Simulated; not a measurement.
# ZrS: the cost of one run

Method: DFT PBE, scalar-relativistic, plane waves, PAW.

3 further runs of the same task are left out: 3 set aside as unsound or not needed.

**1. The starting structure**

The cell holds 22 atoms (S11Zr11): a = 7.700 Å, b = 7.621 Å, c = 7.263 Å, α = 88.89°, β = 94.72°, γ = 91.29°.

It is the last frame of an earlier stage of the same melt, run at 2200 K.

The coordinates stand in the first input below.

**2. The last frame at 2200 K on a finer mesh**

The electrons keep the Fermi-Dirac width of that temperature.

input.yaml reads:

```yaml
crystal:
  lattice:
    - [7.693088, -0.085063, -0.307412]
    - [-0.085063, 7.619731, 0.070399]
    - [-0.307412, 0.070399, 7.255667]
  atoms:
    - { symbol: Zr, position: [0.8050152124, 0.1639966416, 0.7328876355] }
    - { symbol: Zr, position: [0.1520124314, 0.7285013603, 0.3956884507] }
    - { symbol: Zr, position: [0.5816771157, 0.9286862732, 0.4694079897] }
    - { symbol: Zr, position: [0.1094482984, 0.8737749823, 0.8468895306] }
    - { symbol: Zr, position: [0.6538916038, 0.0292092974, 0.0688731075] }
    - { symbol: Zr, position: [0.0586785473, 0.3331436943, 0.3663652333] }
    - { symbol: Zr, position: [0.4150001251, 0.6636679345, 0.0479605304] }
    - { symbol: Zr, position: [0.1766737079, 0.3606146816, 0.9460799071] }
    - { symbol: Zr, position: [0.6567126784, 0.5376120577, 0.5347158841] }
    - { symbol: Zr, position: [0.8511841399, 0.5514835831, 0.9936393804] }
    - { symbol: Zr, position: [0.3727657392, 0.1903043146, 0.6769980596] }
    - { symbol: S, position: [0.928871594, 0.4319759398, 0.6704424998] }
    - { symbol: S, position: [0.4186083479, 0.4006446981, 0.3228561066] }
    - { symbol: S, position: [0.3100185871, 0.560027419, 0.687700023] }
    - { symbol: S, position: [0.824631939, 0.7790642669, 0.3129955685] }
    - { symbol: S, position: [0.4471293625, 0.8728169787, 0.7595062177] }
    - { symbol: S, position: [0.5825826378, 0.3421760876, 0.9631678907] }
    - { symbol: S, position: [0.8139855631, 0.7963334797, 0.7389607071] }
    - { symbol: S, position: [0.9781793972, 0.0963715633, 0.0409707712] }
    - { symbol: S, position: [0.7493129366, 0.2377699542, 0.3555297611] }
    - { symbol: S, position: [0.3332666558, 0.9200397486, 0.1749649673] }
    - { symbol: S, position: [0.0865481033, 0.045566854, 0.5318820076] }
basis:
  ecutwfc: 420
kpoints:
  mp_grid: { grid: [3, 3, 3] }
hamiltonian:
  xc: pbe
scf:
  occupations: { method: fermi_dirac, width: 0.1896 }
output:
  forces: true
  stress: true
  eigenvalues: true
  populations: true
  write_density: true
  write_potential: true
  elf: true
  volumetric_format: npy
```

Started as:

```
$ dft run input.yaml --threads 2 --pin off --max-ram 5120MiB --backend cpu --events-out ev --progress --plain --runs-dir out
```

**Question.** How long does this run take on 2 threads of Arm Neoverse V2, shared host, and how much memory does it need?

About 67 s, with a peak of 1.2 GiB.
